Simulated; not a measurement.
Born–Oppenheimer molecular dynamics of a periodic cell of 25 atoms, Sr$_{4}$Y$_{2}$Tl$_{2}$Cu$_{3}$O$_{14}$ (host Sr2YTlCu2O7, host structure Pmm2, one Cu atom removed). It goes on from the last frame of an earlier run, with new velocities.

The calculation used DFT PBE, scalar-relativistic, plane waves, PAW. Settings: cutoff 420 eV, k mesh 2x2x2, fermi-dirac smearing 0.05 eV, no spin polarisation.

| Property | Result |
| --- | --- |
| ensemble | NVE (velocity Verlet) |
| time step | 1 fs |
| steps asked | 210 |
| starting velocities drawn for | 1560 K |
| seed | 518917 |

Frames 20 fs apart, positions in Å, forces in eV/Å.

Velocities at 10.0 fs (Å/ps):

```
Sr -1.97 4.46 2.75
Sr 1.80 -2.87 3.25
Y -2.54 -3.34 2.14
Tl -0.72 -0.56 0.79
Cu -6.12 -5.52 6.98
O -1.60 -0.71 13.62
O -15.50 7.43 -8.87
O -2.29 -4.52 12.90
O -6.45 3.19 9.43
O 12.43 2.23 -7.45
O 1.52 -6.94 -9.10
O -1.16 -18.88 16.69
Sr 6.88 2.28 -4.24
Sr 2.06 6.14 -0.63
Y -4.88 2.59 -3.89
Tl -1.21 -0.13 -0.58
Cu 9.06 -4.90 -7.43
Cu -4.20 2.46 3.00
O 0.95 -1.64 -6.45
O 0.81 -8.60 -4.09
O 0.34 9.78 -8.12
O 21.22 3.85 -8.54
O 12.21 6.23 1.41
O 7.47 -9.41 -7.20
O -7.12 7.78 -3.53
```

```xyz
25
Lattice="0.0000 12.3137 3.8858 3.8721 0.0000 3.8858 3.8721 12.3137 0.0000" Properties=species:S:1:pos:R:3:forces:R:3 time_fs=10.0 energy_less_start_eV=0.039 T=1547
Sr 2.061 9.698 1.918 0.06 0.06 -0.31
Sr 2.134 2.590 2.202 -0.28 -0.15 0.08
Y 1.842 5.925 1.962 -0.06 0.74 0.96
Tl 3.687 12.182 0.102 0.47 0.46 -0.12
Cu 3.859 7.920 3.868 0.67 -0.09 -0.58
O 5.749 7.846 3.715 0.04 0.03 -0.53
O 4.012 7.579 5.803 0.06 0.07 -1.18
O 1.827 17.299 3.925 1.40 -0.96 0.15
O 3.888 16.950 2.210 -0.79 -0.20 0.36
O 2.304 12.324 6.034 0.15 0.02 -0.64
O 3.899 10.358 3.588 -0.14 -0.58 0.50
O 4.124 1.916 4.040 -0.04 0.33 -0.09
Sr 6.042 22.160 5.645 -0.76 -0.22 0.65
Sr 6.078 14.978 5.966 -0.26 -0.12 -0.11
Y 5.524 18.468 5.882 1.35 -0.12 -0.10
Tl 3.857 12.374 4.309 0.59 0.78 -0.51
Cu 3.903 20.137 3.698 -0.52 0.58 1.87
Cu 3.716 16.949 4.064 1.49 0.32 -0.58
O 2.030 7.770 4.027 -1.00 -0.14 -0.20
O 3.650 7.465 1.708 0.39 0.91 0.82
O 5.647 17.068 4.050 -0.86 -0.13 -0.07
O 3.854 17.092 5.971 -1.40 -0.95 -1.23
O 6.040 12.285 5.593 -0.92 -0.13 0.09
O 3.904 22.385 3.599 0.39 0.18 0.38
O 3.954 14.528 3.916 -0.05 -0.67 0.38
25
Lattice="0.0000 12.3137 3.8858 3.8721 0.0000 3.8858 3.8721 12.3137 0.0000" Properties=species:S:1:pos:R:3:forces:R:3 time_fs=30.0 energy_less_start_eV=2.428 T=778
Sr 2.028 9.784 1.961 0.71 -0.42 -0.90
Sr 2.162 2.530 2.265 -0.42 0.11 -0.52
Y 1.792 5.886 2.023 0.09 1.51 -0.36
Tl 3.678 12.160 0.115 0.59 -1.32 -0.27
Cu 3.782 7.812 3.950 1.79 0.36 -4.26
O 5.707 7.817 3.903 -0.18 -0.46 -0.72
O 3.726 7.687 5.653 -0.03 -0.64 2.75
O 1.887 17.087 4.136 -0.37 -0.73 -0.46
O 3.659 17.015 2.334 -0.25 0.79 -1.75
O 2.528 12.360 5.864 -1.21 -0.30 1.43
O 3.922 10.218 3.491 0.03 0.69 0.90
O 4.135 1.764 4.354 0.28 1.98 -0.38
Sr 6.159 22.197 5.576 -1.21 -0.55 0.85
Sr 6.113 15.096 5.952 -0.45 -0.57 0.11
Y 5.473 18.524 5.812 2.22 -0.42 0.87
Tl 3.841 12.378 4.288 1.77 0.58 -2.42
Cu 4.044 20.062 3.610 -3.49 0.96 1.68
Cu 3.692 17.004 4.095 1.84 -0.30 -1.84
O 1.922 7.725 3.877 1.16 -0.06 0.10
O 3.693 7.419 1.723 -0.23 0.85 0.79
O 5.586 17.212 3.902 0.06 -0.86 0.91
O 4.004 16.985 5.808 -1.58 -0.82 2.30
O 6.128 12.373 5.651 -1.35 -0.59 0.06
O 4.075 22.286 3.512 -0.35 1.23 0.67
O 3.832 14.577 3.902 0.59 -1.01 0.46
25
Lattice="0.0000 12.3137 3.8858 3.8721 0.0000 3.8858 3.8721 12.3137 0.0000" Properties=species:S:1:pos:R:3:forces:R:3 time_fs=50.0 energy_less_start_eV=1.858 T=961
Sr 2.023 9.852 1.968 0.80 -0.64 -0.72
Sr 2.173 2.475 2.306 -0.23 0.11 -0.68
Y 1.747 5.903 2.068 0.36 0.14 -1.48
Tl 3.679 12.122 0.125 0.34 2.41 0.93
Cu 3.803 7.724 3.843 0.78 0.58 -0.14
O 5.640 7.682 3.942 0.54 -0.75 0.19
O 3.461 7.675 5.819 0.74 0.19 -1.90
O 1.936 16.732 4.257 0.28 0.75 -0.05
O 3.408 17.247 2.176 1.73 0.30 0.92
O 2.520 12.329 5.959 -0.46 -0.31 0.55
O 3.947 10.221 3.600 -0.08 0.81 0.69
O 4.182 1.982 4.563 -0.61 -1.14 -0.91
Sr 6.224 22.211 5.544 -1.35 -0.36 0.71
Sr 6.128 15.187 5.944 -0.73 -1.18 0.41
Y 5.513 18.565 5.777 0.74 -0.60 0.61
Tl 3.854 12.391 4.227 0.99 -0.69 -1.16
Cu 3.998 20.042 3.639 -1.96 0.94 2.45
Cu 3.749 17.036 4.049 -2.27 -1.42 0.68
O 1.977 7.659 3.752 -0.98 -0.19 0.42
O 3.705 7.562 1.907 0.04 -0.09 -0.53
O 5.529 17.177 3.934 0.63 -0.33 0.27
O 3.793 16.720 5.965 0.50 1.58 -1.07
O 5.931 12.336 5.703 -0.11 -0.32 -0.67
O 4.180 22.435 3.584 -0.26 -0.40 0.58
O 3.837 14.420 3.984 0.55 0.60 -0.10
25
Lattice="0.0000 12.3137 3.8858 3.8721 0.0000 3.8858 3.8721 12.3137 0.0000" Properties=species:S:1:pos:R:3:forces:R:3 time_fs=70.0 energy_less_start_eV=1.464 T=1088
Sr 2.051 9.892 1.945 0.17 -0.77 -0.02
Sr 2.173 2.425 2.319 -0.15 0.00 -0.47
Y 1.717 5.929 2.057 0.67 -0.37 -0.43
Tl 3.688 12.126 0.152 0.26 3.00 0.97
Cu 3.866 7.671 3.727 -0.91 0.70 2.10
O 5.691 7.384 4.002 0.30 -0.10 -0.13
O 3.395 7.718 5.714 1.61 0.69 0.20
O 1.999 16.527 4.342 -0.76 0.96 -0.83
O 3.531 17.499 2.181 0.67 -1.70 1.23
O 2.371 12.237 6.197 -0.13 0.22 -0.74
O 3.956 10.380 3.854 -0.10 -1.00 -0.39
O 4.102 1.984 4.568 -0.47 -1.11 -0.68
Sr 6.230 22.211 5.544 -1.52 -0.02 0.68
Sr 6.113 15.231 5.951 -0.49 -1.01 0.10
Y 5.582 18.579 5.763 -0.20 -0.31 -0.50
Tl 3.888 12.393 4.143 0.51 0.28 -0.06
Cu 3.813 20.077 3.790 -0.52 0.45 0.04
Cu 3.713 16.994 4.031 0.08 -0.85 1.54
O 1.915 7.555 3.715 -0.88 0.09 0.14
O 3.723 7.706 1.925 0.40 -0.29 -1.51
O 5.570 17.056 4.039 -0.40 0.16 -0.38
O 3.675 16.782 5.962 1.04 1.34 -0.90
O 5.696 12.229 5.625 0.66 0.25 -0.02
O 4.234 22.478 3.788 0.09 -1.38 0.21
O 3.968 14.389 4.057 0.09 0.78 -0.14
25
Lattice="0.0000 12.3137 3.8858 3.8721 0.0000 3.8858 3.8721 12.3137 0.0000" Properties=species:S:1:pos:R:3:forces:R:3 time_fs=90.0 energy_less_start_eV=1.883 T=953
Sr 2.087 9.898 1.920 -0.38 -0.96 0.44
Sr 2.167 2.377 2.311 -0.14 0.55 -0.39
Y 1.721 5.943 2.026 0.94 -0.33 0.46
Tl 3.700 12.178 0.195 0.11 -2.17 -0.28
Cu 3.886 7.658 3.713 -1.00 0.46 0.71
O 5.780 7.075 4.005 -1.07 1.01 -1.16
O 3.656 7.877 5.614 -0.01 -0.66 0.62
O 1.908 16.529 4.258 -0.24 0.27 -0.18
O 3.734 17.400 2.404 -2.22 -0.66 -1.81
O 2.195 12.190 6.291 0.02 0.42 -0.47
O 3.944 10.341 4.027 0.01 -0.69 -1.04
O 3.925 1.785 4.424 0.41 2.28 0.14
Sr 6.170 22.206 5.574 -1.25 -0.23 0.89
Sr 6.075 15.231 5.963 -0.38 -0.75 -0.15
Y 5.649 18.580 5.730 0.36 -0.64 -1.00
Tl 3.932 12.401 4.056 0.76 0.90 0.02
Cu 3.604 20.141 3.930 1.33 0.26 -3.02
Cu 3.675 16.901 4.095 1.48 -0.37 0.52
O 1.658 7.473 3.725 1.24 0.31 0.15
O 3.831 7.783 1.779 0.37 -0.17 3.40
O 5.571 16.960 4.077 0.28 0.07 -0.05
O 3.777 17.137 5.823 0.06 0.07 2.10
O 5.606 12.174 5.544 0.75 0.43 0.69
O 4.276 22.280 4.033 -0.94 1.31 -0.38
O 4.116 14.511 4.090 -0.47 -0.73 -0.22
25
Lattice="0.0000 12.3137 3.8858 3.8721 0.0000 3.8858 3.8721 12.3137 0.0000" Properties=species:S:1:pos:R:3:forces:R:3 time_fs=110.0 energy_less_start_eV=1.777 T=988
Sr 2.108 9.863 1.913 -0.60 -0.68 0.69
Sr 2.154 2.351 2.286 -0.28 0.78 -0.21
Y 1.756 5.943 2.010 -0.91 -0.54 0.49
Tl 3.716 12.203 0.236 -0.15 0.07 -0.12
Cu 3.847 7.675 3.768 -0.60 0.44 2.97
O 5.680 6.987 3.821 0.29 1.16 1.21
O 3.940 7.909 5.641 -0.75 -0.67 0.23
O 1.789 16.610 4.155 1.61 0.09 1.34
O 3.547 17.131 2.336 1.06 0.34 0.20
O 2.021 12.234 6.273 0.14 0.03 -0.15
O 3.927 10.150 3.975 -0.16 1.09 -0.39
O 3.819 1.970 4.271 0.42 -0.25 -0.28
Sr 6.058 22.192 5.641 -0.43 -0.34 0.46
Sr 6.021 15.196 5.969 -0.41 -0.87 -0.07
Y 5.732 18.556 5.657 0.30 -0.55 -0.78
Tl 3.990 12.422 3.969 0.78 -1.39 0.21
Cu 3.471 20.216 3.943 1.84 -0.23 -0.34
Cu 3.711 16.793 4.196 -0.19 0.62 -0.63
O 1.646 7.462 3.768 1.14 0.39 0.07
O 4.000 7.844 2.085 -0.39 0.73 -3.21
O 5.593 16.883 4.079 -0.38 0.11 -0.60
O 3.879 17.491 5.987 -1.22 -1.33 -0.77
O 5.685 12.214 5.605 0.31 0.16 0.38
O 4.117 22.331 4.197 -0.67 0.80 -0.69
O 4.156 14.507 4.079 -0.71 0.04 -0.01
25
Lattice="0.0000 12.3137 3.8858 3.8721 0.0000 3.8858 3.8721 12.3137 0.0000" Properties=species:S:1:pos:R:3:forces:R:3 time_fs=130.0 energy_less_start_eV=1.391 T=1112
Sr 2.103 9.799 1.937 -0.73 -0.12 0.90
Sr 2.129 2.361 2.250 -0.39 0.99 -0.29
Y 1.758 5.920 2.016 -1.25 -0.25 0.28
Tl 3.728 12.227 0.273 -0.17 3.46 -0.26
Cu 3.780 7.721 3.926 1.27 0.64 -1.92
O 5.619 7.158 3.828 0.40 0.49 0.25
O 4.042 7.789 5.765 -1.33 -0.23 0.92
O 1.980 16.700 4.314 -0.56 -0.63 0.35
O 3.533 16.951 2.249 0.88 1.06 0.75
O 1.877 12.285 6.209 0.16 -0.34 -0.25
O 3.878 10.186 3.832 -0.15 0.90 0.46
O 3.813 2.178 4.078 0.26 -1.95 0.02
Sr 5.922 22.166 5.729 -0.37 0.05 0.02
Sr 5.948 15.122 5.973 -0.30 -0.95 0.16
Y 5.820 18.507 5.560 -0.91 -0.64 1.28
Tl 4.061 12.420 3.887 0.04 -1.52 0.34
Cu 3.448 20.281 3.925 1.97 -0.33 -0.02
Cu 3.745 16.715 4.264 0.29 1.05 -1.46
O 1.908 7.546 3.821 0.14 0.42 -0.15
O 4.069 8.022 1.956 -0.80 -0.28 -0.01
O 5.553 16.845 3.974 0.15 0.58 0.34
O 3.789 17.575 6.040 1.21 -0.98 -1.05
O 5.842 12.298 5.759 0.05 0.05 0.02
O 3.820 22.527 4.193 0.51 -1.57 -0.86
O 4.037 14.497 4.063 -0.38 0.11 0.16
25
Lattice="0.0000 12.3137 3.8858 3.8721 0.0000 3.8858 3.8721 12.3137 0.0000" Properties=species:S:1:pos:R:3:forces:R:3 time_fs=150.0 energy_less_start_eV=0.902 T=1269
Sr 2.066 9.730 1.998 -0.63 0.47 0.53
Sr 2.087 2.410 2.203 -0.34 0.38 -0.24
Y 1.713 5.889 2.035 0.08 0.55 0.28
Tl 3.738 12.303 0.306 0.13 -0.61 -0.13
Cu 3.809 7.807 4.011 2.38 0.79 -0.97
O 5.628 7.439 3.929 -0.13 -0.44 0.07
O 3.858 7.612 6.030 -0.24 0.07 -1.60
O 2.045 16.643 4.553 -0.66 -0.76 -1.26
O 3.689 16.987 2.313 -1.13 0.09 -0.21
O 1.774 12.273 6.081 0.18 0.03 -0.53
O 3.793 10.389 3.784 -0.07 -1.50 0.59
O 3.872 1.988 3.887 0.13 0.61 0.07
Sr 5.772 22.140 5.818 0.14 0.23 -0.05
Sr 5.863 15.009 5.984 0.14 -0.33 0.51
Y 5.875 18.433 5.510 -0.50 0.23 1.61
Tl 4.133 12.394 3.811 -0.90 0.88 0.63
Cu 3.542 20.327 3.904 1.25 -0.09 0.24
Cu 3.798 16.700 4.245 -0.24 1.00 -1.61
O 2.089 7.697 3.841 -2.08 -0.57 -0.10
O 3.972 8.145 1.772 -0.04 -0.90 1.59
O 5.574 16.925 3.931 1.17 -0.01 0.38
O 3.913 17.440 5.891 0.62 0.08 1.04
O 6.015 12.392 5.917 -0.04 -0.10 -0.38
O 3.612 22.477 3.990 0.40 0.40 -0.49
O 3.835 14.495 4.078 0.40 -0.50 0.04
25
Lattice="0.0000 12.3137 3.8858 3.8721 0.0000 3.8858 3.8721 12.3137 0.0000" Properties=species:S:1:pos:R:3:forces:R:3 time_fs=170.0 energy_less_start_eV=1.153 T=1188
Sr 2.002 9.681 2.082 -0.52 0.75 -0.02
Sr 2.031 2.474 2.147 0.10 -0.66 0.33
Y 1.668 5.877 2.063 0.91 0.42 -0.53
Tl 3.750 12.368 0.338 0.30 -2.10 0.02
Cu 3.936 7.940 4.028 -2.39 0.49 -0.87
O 5.679 7.626 4.053 1.14 -0.74 0.31
O 3.618 7.458 5.986 1.59 1.22 -0.73
O 1.957 16.483 4.534 1.32 1.69 -1.06
O 3.647 17.049 2.348 -0.06 -0.74 -0.37
O 1.699 12.261 5.845 -0.32 0.13 -0.03
O 3.701 10.314 3.874 0.39 -0.64 0.31
O 3.965 1.963 3.688 -0.27 1.24 -0.08
Sr 5.628 22.123 5.905 0.62 0.00 -0.36
Sr 5.782 14.882 6.018 0.03 0.47 0.60
Y 5.907 18.372 5.529 -1.02 0.89 1.15
Tl 4.189 12.377 3.746 -1.27 -0.20 0.43
Cu 3.716 20.368 3.899 0.48 -0.37 0.44
Cu 3.852 16.745 4.145 -0.39 0.59 0.93
O 1.895 7.739 3.838 0.22 -0.39 -0.04
O 3.849 8.069 1.909 0.25 -0.64 0.64
O 5.791 16.990 3.928 -0.96 -0.71 -1.07
O 4.147 17.259 5.913 -1.57 -0.80 0.02
O 6.179 12.454 5.986 -0.10 -0.60 -0.61
O 3.510 22.458 3.687 0.62 0.62 0.64
O 3.723 14.402 4.106 0.87 0.08 -0.04
```

Of the whole run (210 fs, mean temperature of the second half 1104 K): The conserved energy stayed within 0.074 meV per atom of its start (net change 0.02 meV per atom), so the integration is sound. A run of 0.21 ps of so small a system gives no equilibrium averages. Limits of this set-up: coarse k mesh, odd electron count without spin.

The run took 28 min on 2 threads of Intel(R) Xeon(R) Platinum 8488C (Sapphire Rapids) (shared host), peak memory 1.3 GiB.
